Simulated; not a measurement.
# YSb2: one candidate structure, part 2 of 2

Where does YSb2 go from the start given, 3R molybdenite type (R3m, No. 160)?

DFT PBE, scalar-relativistic, plane waves, PAW. The steps go on from the part before.

**4. Relaxing cell and atoms**

The input, input.yaml:

```yaml
crystal:
  lattice:
    - [1.7499648047, 1.0103426511, 8.4461762639]
    - [-1.7499648047, 1.0103426511, 8.4461762639]
    - [0.0, -2.0206853022, 8.4461762639]
  atoms:
    - { symbol: "Y", position: [0.9998759027, 0.9998759027, 0.9998759027] }
    - { symbol: Sb, position: [0.2347506024, 0.2347506024, 0.2347506024] }
    - { symbol: Sb, position: [0.432073495, 0.432073495, 0.432073495] }
basis:
  ecutwfc: 420
kpoints:
  mp_grid: { grid: [18, 18, 18] }
hamiltonian:
  xc: pbe
scf:
  occupations: { method: gaussian, width: 0.1 }
output:
  forces: true
  stress: true
  eigenvalues: true
relax:
  adjacent_minimum: "off"
  f_tol: 0.01
  max_steps: 80
  cell: { stress_tol: 0.05 }
```

On the command line:

```sh
$ dft run input.yaml --threads 1 --pin off --max-ram 2560MiB --backend cpu --events-out ev --progress --plain --runs-dir out
```

The program printed:

```text
Warning: RAYON_NUM_THREADS=1 ignored (pool sized by the plan → 1); use --threads N
basis.fft_grid_basis auto: the FFT boxes are laid along the combinations [[1, 0, -1], [0, 1, -1], [0, 0, 1]] of the cell's own vectors, 3.500, 3.500 and 8.685 Å long. The dense box has 24×24×60 points. Along the cell's own vectors, as sized, it would have 60×60×60, 6.25 times as many. Of the 6 symmetry operations that the crystal satisfies within crystal.symmetry.tolerance (time reversal apart; of a slab, those that keep its plane) the dense box along the cell's own vectors carries 6, and the one as laid loses 4 of those. basis.fft_grid_basis: typed keeps the cell's own vectors: state it where this run's energies or levels are differenced outside the engine with another run's, or held beside a run that keeps those vectors.
Engine: dft, aarch64-unknown-linux-gnu
Pseudopotentials: kind: paw
Pseudopotential: Y, paw, valence charge 11, recommended cutoff 420 eV (normal), Y.paw
Pseudopotential: Sb, paw, valence charge 15, recommended cutoff 420 eV (normal), Sb.paw
Functional definition: PBE
  parameter kappa = 0.804
  parameter beta = 0.06672455060314922
  exchange = pbe_x(kappa = kappa, mu = beta*pi^2/3)
  correlation = pbe_c(beta = beta)
Crystal: 3 atoms, lattice volume = 89.600 Å³
Basis set: ecut = 420 eV, 1757 PW (Γ), FFT grids on a1−a3, a2−a3, a3, exchange–correlation on 48×48×120 points (8 copies of the dense FFT grid, shifted against one another)
Bands: 25, of which v1, the nominal top of the filled ones, is band 21 counted from 1 (20 counted from 0)
Symmetry: 6 space group operations
Space group: R3m (ITA 160), of the structure as read, at distance tolerance 4.5e-5 Å
k-points: 580 of 5832 (time reversal used)
Non-local potential: Y, projectors of the file, l = 0: 3, l = 1: 2, l = 2: 2, l = 3: 1
Non-local potential: Sb, projectors of the file, l = 0: 2, l = 1: 2, l = 2: 2, l = 3: 2
PAW form: soft (Blöchl's): semilocal exchange-correlation on the pseudo side does not see the compensation charge
PAW one-centre angular grid: Y, 590 points (default); XC on 64 Gauss nodes
PAW one-centre angular grid: Sb, 590 points (default); XC on 64 Gauss nodes
Initial density: superposition of atomic densities (neutral atoms: chi_scale 0, normalization atom), corrected by the library's trained network
Initial wavefunctions: pseudopotential atomic-orbital guess
Functional: x = pbe(κ = 0.804, μ = 0.2195149727645171), c = pbe(β = 0.06672455060314922)
SCF iter   1: F=—  HF=-16818.420316 eV  |F-HF|=—  |Δ(HF+E_count)|=         —  Δρ=2.12e-3  dr2=1.89e-2  ethr=1.77e-3  ⟨swp⟩=6.0  Hψ=63048  notcnv=0
preconditioner: auto → Kerker (q_TF=auto, 2.395 Å⁻¹)  [metal: Δε(μ)=0.001 eV  Ē_g=5.981 eV  σ=0.100 eV  W_gap=0.00  n_scr=24 (ndim 8)  ℏωp=14.1 eV  f_vac=0.002  D(μ)=2.56/eV (n_scr^D=18)]
SCF iter   2: F=—  HF=-16818.418817 eV  |F-HF|=—  |Δ(HF+E_count)|=   1.50e-3  Δρ=1.24e-3  dr2=6.01e-3  ethr=4.60e-5  ⟨swp⟩=1.6  Hψ=20418  notcnv=0  defer=1
SCF iter   3: F=—  HF=-16818.418777 eV  |F-HF|=—  |Δ(HF+E_count)|=   3.98e-5  Δρ=3.61e-4  dr2=2.12e-4  ethr=1.47e-5  ⟨swp⟩=2.0  Hψ=16163  notcnv=0  defer=1
SCF iter   4: F=—  HF=-16818.418730 eV  |F-HF|=—  |Δ(HF+E_count)|=   4.72e-5  Δρ=1.43e-4  dr2=7.44e-5  ethr=5.17e-7  ⟨swp⟩=3.0  Hψ=25796  notcnv=0  defer=1
SCF iter   5: F=—  HF=-16818.418722 eV  |F-HF|=—  |Δ(HF+E_count)|=   7.78e-6  Δρ=4.77e-5  dr2=7.62e-6  ethr=1.81e-7  ⟨swp⟩=2.0  Hψ=16848  notcnv=0  defer=1
SCF iter   6: F=—  HF=-16818.418723 eV  |F-HF|=—  |Δ(HF+E_count)|=   2.13e-7  Δρ=1.73e-5  dr2=5.80e-7  ethr=1.86e-8  ⟨swp⟩=2.0  Hψ=16812  notcnv=0  defer=1
SCF iter   7: F=-16818.418723 eV  HF=-16818.418723 eV  |F-HF|=9.76e-9  |Δ(HF+E_count)|=   2.82e-7  Δρ=4.86e-6  dr2=3.23e-8  ethr=2.44e-10  ⟨swp⟩=6.8  Hψ=60919  notcnv=0
SCF 1 converged in 7 iterations: F = -16818.418723 eV  dr2 = 3.23e-8
relax step   1: F+E_penalty+E_count = -16818.41872294 eV  Δ(F+E_penalty+E_count) = +0.000e0 eV  max|allowed force component| = 5.163e-3 eV/Å  Δτ_max = 0.0000 Å  P = +0.080 GPa  Ω = 89.600 Å³  (7 SCF iters, dr2 threshold 1.00e-7 eV, accepted)
Crystal: 3 atoms, lattice volume = 89.685 Å³
Basis set: ecut = 420 eV, 1763 PW (Γ), FFT grids on a1−a3, a2−a3, a3, exchange–correlation on 48×48×120 points (8 copies of the dense FFT grid, shifted against one another)
Initial density: handed on by an earlier stage of this run
Initial wavefunctions: those handed on with the density
iter 1 solved again at ethr=2.52e-6 eV; its pass at ethr=3.10e-3 eV (dr2=1.03e-3 eV) is discarded
SCF iter   1: F=—  HF=-16818.420364 eV  |F-HF|=—  |Δ(HF+E_count)|=         —  Δρ=5.82e-4  dr2=1.02e-3  ethr=2.52e-6  ⟨swp⟩=2.0  Hψ=87218  notcnv=0
preconditioner: auto → Kerker (q_TF=auto, 2.395 Å⁻¹)  [metal: Δε(μ)=0.003 eV  Ē_g=5.995 eV  σ=0.100 eV  W_gap=0.02  n_scr=24 (ndim 8)  ℏωp=14.1 eV  f_vac=0.001  D(μ)=2.44/eV (n_scr^D=16)]
SCF iter   2: F=—  HF=-16818.420227 eV  |F-HF|=—  |Δ(HF+E_count)|=   1.37e-4  Δρ=3.07e-4  dr2=2.46e-4  ethr=2.48e-6  ⟨swp⟩=1.0  Hψ=14500  notcnv=0
SCF iter   3: F=—  HF=-16818.420183 eV  |F-HF|=—  |Δ(HF+E_count)|=   4.35e-5  Δρ=5.80e-5  dr2=5.20e-6  ethr=6.01e-7  ⟨swp⟩=2.2  Hψ=17005  notcnv=0
SCF iter   4: F=—  HF=-16818.420183 eV  |F-HF|=—  |Δ(HF+E_count)|=   5.91e-7  Δρ=1.56e-5  dr2=2.75e-7  ethr=1.27e-8  ⟨swp⟩=2.0  Hψ=19701  notcnv=0
SCF iter   5: F=-16818.420183 eV  HF=-16818.420183 eV  |F-HF|=6.25e-9  |Δ(HF+E_count)|=   1.90e-8  Δρ=5.01e-6  dr2=2.58e-8  ethr=6.05e-10  ⟨swp⟩=5.0  Hψ=53680  notcnv=0
SCF 2 converged in 5 iterations: F = -16818.420183 eV  dr2 = 2.58e-8
relax step   2: F+E_penalty+E_count = -16818.42018253 eV  Δ(F+E_penalty+E_count) = -1.460e-3 eV  max|allowed force component| = 5.596e-3 eV/Å  Δτ_max = 0.0054 Å  P = -0.020 GPa  Ω = 89.685 Å³  energy of the carried Pulay correction = -1.619e-5 eV  (5 SCF iters, dr2 threshold 2.48e-7 eV, accepted)
Crystal: 3 atoms, lattice volume = 89.074 Å³
Basis set: ecut = 420 eV, 1755 PW (Γ), FFT grids on a1−a3, a2−a3, a3, exchange–correlation on 48×48×120 points (8 copies of the dense FFT grid, shifted against one another)
iter 1 solved again at ethr=2.80e-5 eV; its pass at ethr=3.10e-3 eV (dr2=1.15e-2 eV) is discarded
SCF iter   1: F=—  HF=-16818.422597 eV  |F-HF|=—  |Δ(HF+E_count)|=         —  Δρ=1.52e-3  dr2=1.18e-2  ethr=2.80e-5  ⟨swp⟩=1.5  Hψ=82020  notcnv=0
preconditioner: auto → Kerker (q_TF=auto, 2.397 Å⁻¹)  [metal: Δε(μ)=0.002 eV  Ē_g=5.987 eV  σ=0.100 eV  W_gap=0.01  n_scr=24 (ndim 8)  ℏωp=14.2 eV  f_vac=0.000  D(μ)=2.34/eV (n_scr^D=16)]
SCF iter   2: F=—  HF=-16818.421468 eV  |F-HF|=—  |Δ(HF+E_count)|=   1.13e-3  Δρ=7.76e-4  dr2=2.98e-3  ethr=2.80e-5  ⟨swp⟩=1.0  Hψ=14500  notcnv=0
SCF iter   3: F=—  HF=-16818.421039 eV  |F-HF|=—  |Δ(HF+E_count)|=   4.29e-4  Δρ=1.97e-4  dr2=1.75e-4  ethr=7.27e-6  ⟨swp⟩=1.9  Hψ=16045  notcnv=0
SCF iter   4: F=—  HF=-16818.421005 eV  |F-HF|=—  |Δ(HF+E_count)|=   3.38e-5  Δρ=7.66e-5  dr2=1.50e-5  ethr=4.26e-7  ⟨swp⟩=2.0  Hψ=17626  notcnv=0
SCF iter   5: F=—  HF=-16818.421010 eV  |F-HF|=—  |Δ(HF+E_count)|=   4.46e-6  Δρ=3.09e-5  dr2=2.75e-6  ethr=3.67e-8  ⟨swp⟩=2.6  Hψ=22749  notcnv=0
SCF iter   6: F=—  HF=-16818.421010 eV  |F-HF|=—  |Δ(HF+E_count)|=   4.24e-8  Δρ=9.55e-6  dr2=1.47e-7  ethr=6.70e-9  ⟨swp⟩=2.0  Hψ=17004  notcnv=0
SCF iter   7: F=-16818.421010 eV  HF=-16818.421010 eV  |F-HF|=9.90e-10  |Δ(HF+E_count)|=   3.88e-8  Δρ=3.58e-6  dr2=1.53e-8  ethr=3.08e-10  ⟨swp⟩=5.6  Hψ=51868  notcnv=0
SCF 3 converged in 7 iterations: F = -16818.421010 eV  dr2 = 1.53e-8
relax step   3: F+E_penalty+E_count = -16818.42100989 eV  Δ(F+E_penalty+E_count) = -8.274e-4 eV  max|allowed force component| = 5.099e-3 eV/Å  Δτ_max = 0.0211 Å  P = +0.010 GPa  Ω = 89.074 Å³  energy of the carried Pulay correction = +6.262e-5 eV  (7 SCF iters, dr2 threshold 1.26e-7 eV, accepted)
Initial wavefunctions: pseudopotential atomic-orbital guess (no wavefunctions were taken with the density)
iter 1 solved again at ethr=1.36e-7 eV; its pass at ethr=3.10e-3 eV (dr2=5.59e-5 eV) is discarded
SCF iter   1: F=—  HF=-16818.420931 eV  |F-HF|=—  |Δ(HF+E_count)|=         —  Δρ=1.32e-5  dr2=3.01e-8  ethr=1.36e-7  ⟨swp⟩=3.4  Hψ=102098  notcnv=0
preconditioner: auto → Kerker (q_TF=auto, 2.397 Å⁻¹)  [metal: Δε(μ)=0.005 eV  Ē_g=5.998 eV  σ=0.100 eV  W_gap=0.03  n_scr=24 (ndim 8)  ℏωp=14.2 eV  f_vac=0.000  D(μ)=2.34/eV (n_scr^D=16)]
SCF iter   2: F=—  HF=-16818.420939 eV  |F-HF|=—  |Δ(HF+E_count)|=   7.83e-6  Δρ=7.27e-6  dr2=1.10e-8  ethr=7.34e-11  ⟨swp⟩=2.5  Hψ=27205  notcnv=0
SCF iter   3: F=—  HF=-16818.420939 eV  |F-HF|=—  |Δ(HF+E_count)|=   4.00e-8  Δρ=1.34e-6  dr2=1.84e-9  ethr=2.68e-11  ⟨swp⟩=2.3  Hψ=21766  notcnv=0
SCF iter   4: F=—  HF=-16818.420939 eV  |F-HF|=—  |Δ(HF+E_count)|=   1.25e-9  Δρ=6.29e-7  dr2=5.02e-10  ethr=4.48e-12  ⟨swp⟩=2.0  Hψ=17607  notcnv=0
SCF iter   5: F=—  HF=-16818.420939 eV  |F-HF|=—  |Δ(HF+E_count)|=  3.82e-10  Δρ=1.64e-7  dr2=7.09e-11  ethr=1.23e-12  ⟨swp⟩=2.0  Hψ=18160  notcnv=0
SCF iter   6: F=-16818.420939 eV  HF=-16818.420939 eV  |F-HF|=3.64e-12  |Δ(HF+E_count)|=  7.28e-12  Δρ=8.35e-8  dr2=1.14e-11  ethr=1.00e-12  ⟨swp⟩=6.0  Hψ=59362  notcnv=0
SCF 4 converged in 6 iterations: F = -16818.420939 eV  dr2 = 1.14e-11
relax step   4: F+E_penalty+E_count = -16818.42093924 eV  Δ(F+E_penalty+E_count) = +7.065e-5 eV  max|allowed force component| = 5.099e-3 eV/Å  Δτ_max = 0.0000 Å  P = +0.010 GPa  Ω = 89.074 Å³  stress off target by 2.96e-2 GPa  SCF on the basis re-selected at this cell (its energy is not comparable with the rows above)  (6 SCF iters)
basis re-selected at this cell: Δ(F+E_penalty+E_count) = +7.065e-5 eV, ΔP = +0.000 GPa vs the last step (what re-selecting the basis moved, of the pressure what is left beyond the Pulay correction that the steps carried, after the strain that the cell walked since its last selection, with what the two solves' SCF thresholds leave and, on support functions, any second-order correction that the steps lacked; it is no measure of the basis error at this ecutwfc). This SCF's stress stands 2.96e-2 GPa from its target on what of the cell is left free (relax.cell.stress_tol is 5.00e-2 GPa) and its largest allowed force component is 5.10e-3 eV/Å (relax.f_tol is 1.00e-2 eV/Å): within both
SCF converged after 6 iterations
Free energy (F): -16818.420939 eV
Harris-Foulkes:  -16818.420939 eV  (|F-HF|=3.64e-12)
Internal energy: -16818.409238 eV  (E = F + TS)
E sigma→0 (E₀):  -16818.415088 eV
Entropy (-TS):   -0.011702 eV (-3.901 meV/atom)
Fermi energy:    9.976892 eV
--- Per-component energies (eV) ---
  E_band       = -437.538752
  E_kinetic    = 718.988663
  E_local      = -3733.614724  (includes V_loc(G=0)·N_el)
  E_nonlocal   = 773.395552
  E_hartree    = 1618.095607
  E_xc         = -450.390142
  E_vxc        = -391.776913  (∫ρ·V_xc dr)
  E_paw        = -11975.262334  (= ΣΔE_a)
  E_vpaw       = -1040.722437  (= ΣTr[D̂ρ^β])
  E_aug_tail   = 0.000000  (compensation charges beyond the density's cutoff)
  E_ewald      = -3769.621859
  E_smearing   = -0.011702  (= −TS)
  E_closure    = 0.000000  (closes the sum)
  Σ components = -16818.420939   (vs F -16818.420939, Δ=0.00e0)
--- Forces (eV/Å), atoms counted from 1 ---
  atom   1  Y      0.00000000    -0.00000000    -0.00196733
  atom   2  Sb     0.00000000     0.00000000     0.00509917
  atom   3  Sb    -0.00000000    -0.00000000    -0.00313262
  max |Σ_I F_I| component: 7.80e-7 eV/Å
--- Stress (GPa, compression-positive) ---
        0.000626      -0.000000       0.000000
       -0.000000       0.000626       0.000000
        0.000000       0.000000       0.029614
  P = ⅓ Tr σ = 0.0103 GPa (0.103 kbar)
--- Band table (eV; the first three rows and the last of 580) ---
  k-point 0: bands = ["-32.5764", "-18.7873", "-18.7873", "-18.7695", "-18.7695", "-18.6656", "-18.6656", "-18.6489", "-18.6489", "-18.6489", "-18.6324", "-12.6606", "-12.3513", "-12.3513", "-0.8923", "0.0654", "5.2998", "9.2750", "9.4991", "11.5261", "11.5261", "12.7968", "12.7968", "14.6354", "14.6354"]
  k-point 1: bands = ["-32.5747", "-18.7874", "-18.7860", "-18.7696", "-18.7682", "-18.6662", "-18.6657", "-18.6498", "-18.6490", "-18.6478", "-18.6317", "-12.6572", "-12.3683", "-12.3550", "-0.8437", "0.1033", "5.3631", "9.2936", "9.5298", "11.3610", "11.5767", "12.5524", "12.6738", "14.1985", "14.5420"]
  k-point 2: bands = ["-32.5698", "-18.7876", "-18.7822", "-18.7698", "-18.7643", "-18.6679", "-18.6661", "-18.6515", "-18.6494", "-18.6456", "-18.6295", "-12.6475", "-12.4169", "-12.3658", "-0.6990", "0.2164", "5.5490", "9.3070", "9.6538", "10.9050", "11.7187", "11.8611", "12.3680", "13.3946", "14.3254"]
  k-point 579: bands = ["-32.5764", "-18.7873", "-18.7873", "-18.7695", "-18.7695", "-18.6656", "-18.6656", "-18.6489", "-18.6488", "-18.6488", "-18.6324", "-12.6607", "-12.3513", "-12.3513", "-0.5891", "-0.3525", "6.6281", "6.8321", "10.6549", "11.5055", "11.5055", "12.8835", "12.8835", "14.3605", "14.3605"]
--- Relaxed structure (3 steps of the walk, 3 accepted, 1 SCFs on fresh bases) ---
  F+E_penalty+E_count = -16818.42093924 eV   max|allowed force component| = 5.099e-3 eV/Å   (the final SCF, on the basis selected at the relaxed cell)
  cell:  # Å, volume = 89.0745 Å³
    - [1.7591787026020151, 1.0156622974999312, 8.30888595779973]
    - [-1.7591787026020151, 1.0156622974999312, 8.30888595779973]
    - [-5.625230522638151e-33, -2.03132459499986, 8.30888595779973]
  atoms:
    - { symbol: Y, position: [0.9998284264254558, 0.9998284264254558, 0.9998284264254559] }
    - { symbol: Sb, position: [0.23375031590737655, 0.23375031590737655, 0.23375031590737658] }
    - { symbol: Sb, position: [0.433121257767168, 0.433121257767168, 0.433121257767168] }
```

Run time: 15 min. Hardware: 1 thread of Arm Neoverse N1, shared host; peak memory 1.3 GiB.

The steps of the relaxation:

| step | E - E(step 1) (eV/cell) | largest force component (eV/Å) | pressure (GPa) | volume (Å³) |
| --- | --- | --- | --- | --- |
| 1 | 0.0000 | 0.0052 | 0.08 | 89.60 |
| 2 | -0.0015 | 0.0056 | -0.02 | 89.69 |
| 3 | -0.0023 | 0.0051 | 0.01 | 89.07 |
| 4 | -0.0022 | 0.0051 | 0.01 | 89.07 |

Step 1 is the start. Step 4 repeats the geometry before it on a plane-wave basis chosen anew for that cell, so its energy need not be comparable with the rows above.

Lengths and angles in the start's conventional setting:

|  | before | after | change |
| --- | --- | --- | --- |
| a (Å) | 3.500 | 3.518 | +0.5 % |
| b (Å) | 3.500 | 3.518 | +0.5 % |
| c (Å) | 25.339 | 24.927 | -1.6 % |
| volume (Å³/atom) | 29.87 | 29.69 | -0.6 % |
| shortest distance (Å) | 3.210 | 3.204 | -0.2 % |
| space group (0.01 Å) | R3m | R3m | same |

The run keeps the 6 symmetry operations of the start, so it could not have lowered the symmetry.

**5. Changing settings: hubbard.sites [{species: Y, l: d, u_eff: 8.0}], hubbard.double_counting amf**

The input, input.yaml:

```yaml
crystal:
  lattice:
    - [1.7591787026, 1.0156622975, 8.3088859578]
    - [-1.7591787026, 1.0156622975, 8.3088859578]
    - [0.0, -2.031324595, 8.3088859578]
  atoms:
    - { symbol: "Y", position: [0.9998284264, 0.9998284264, 0.9998284264] }
    - { symbol: Sb, position: [0.2337503159, 0.2337503159, 0.2337503159] }
    - { symbol: Sb, position: [0.4331212578, 0.4331212578, 0.4331212578] }
basis:
  ecutwfc: 420
kpoints:
  mp_grid: { grid: [18, 18, 18] }
hamiltonian:
  xc: pbe
  hubbard: { sites: [{ species: "Y", l: d, u_eff: 8.0 }], double_counting: amf }
scf:
  occupations: { method: gaussian, width: 0.1 }
output:
  forces: true
  eigenvalues: true
  stress: true
```

On the command line:

```sh
$ dft run input.yaml --threads 1 --pin off --max-ram 2560MiB --backend cpu --events-out ev --progress --plain --runs-dir out
```

The program printed (excerpt; [...] marks lines left out):

```text
Warning: RAYON_NUM_THREADS=1 ignored (pool sized by the plan → 1); use --threads N
[...]
Y: projections on atomic orbitals take those of the free atom [Ar 3d10] 4s2 4p6 4d1 5s2, of charge +0.00 (hamiltonian.pseudopotentials.projection_atoms); the dataset's partial waves leave at most 3.7e-6 of an orbital's norm unspanned inside its sphere
Sb: projections on atomic orbitals take those of the free atom [Kr] 4d10 5s2 5p3, of charge +0.00 (hamiltonian.pseudopotentials.projection_atoms); the dataset's partial waves leave at most 3.6e-6 of an orbital's norm unspanned inside its sphere
[...]
[... 4 set-up lines as earlier in the session ...]
[...]
Crystal: 3 atoms, lattice volume = 89.074 Å³
[...]
SCF iter  14: F=-16818.431900 eV  HF=-16818.431900 eV  |F-HF|=7.82e-9  |Δ(HF+E_count)|=   2.42e-8  Δρ=2.29e-6  dr2=1.57e-8  ethr=2.44e-10  ⟨swp⟩=8.4  Hψ=67221  notcnv=0
[...]
SCF converged after 14 iterations
Free energy (F): -16818.431900 eV
[...]
E sigma→0 (E₀):  -16818.425584 eV
Entropy (-TS):   -0.012632 eV (-4.211 meV/atom)
Fermi energy:    10.020181 eV
[...]
DFT+U double counting: amf (around mean field; hamiltonian.hubbard.double_counting)
--- Forces (eV/Å), atoms counted from 1 ---
  atom   1  Y      0.00000000     0.00000000    -0.00186656
  atom   2  Sb     0.00000000     0.00000000     0.08989071
  atom   3  Sb     0.00000000    -0.00000000    -0.08801493
[...]
--- Stress (GPa, compression-positive) ---
        0.434770       0.000000      -0.000000
        0.000000       0.434770       0.000000
       -0.000000       0.000000      -0.478668
  P = ⅓ Tr σ = 0.1303 GPa (1.303 kbar)
--- Band table (eV; the first three rows and the last of 580) ---
[... band rows left out ...]
[...]
Occupation matrices written to <dir>
```

Wall time 6.1 min (1 thread of Arm Neoverse N1, shared host); peak memory 1.8 GiB.

| run | ending | energy change | pressure (GPa) | gap (eV) | force (eV/Å) | cycles | time |
| --- | --- | --- | --- | --- | --- | --- | --- |
| step 4 | converged | 0 | 0.0 | 0.00 | 0.01 | - | 15 min |
| variant | converged | -3.7 meV/atom (U changed: no physical gain or loss) | 0.1 | 0.00 | 0.09 | 14 | 6.1 min |

Changing the Hubbard U moves the energy by -3.7 meV/atom, and the largest force goes from 0.01 to 0.09 eV/Å. The U term adds an energy of its own, so the shift says nothing about which run is better.

**6. Results**

The summary covers parts 1 to 2. Changes of volume or cell count from the first structure of part 1.

Formation energies count from the elements, computed with the same settings in runs not shown here.

| quantity | value |
| --- | --- |
| cell (conventional) | a = 3.518 Å, b = 3.518 Å, c = 24.927 Å, α = 90.00°, β = 90.00°, γ = 120.00° |
| space group | R3m (No. 160) |
| volume | 29.69 Å³/atom |
| gap on the mesh | none (metal) |
| formation energy from the elements | -0.257 eV/atom |

What this shows: The space group stayed R3m, and from the first guess the volume went from 25.66 to 29.69 Å³/atom. With -0.26 eV/atom it lies under the elements, which doesn't yet make it stable against other compounds of them. Spin-orbit coupling is left out for Sb.
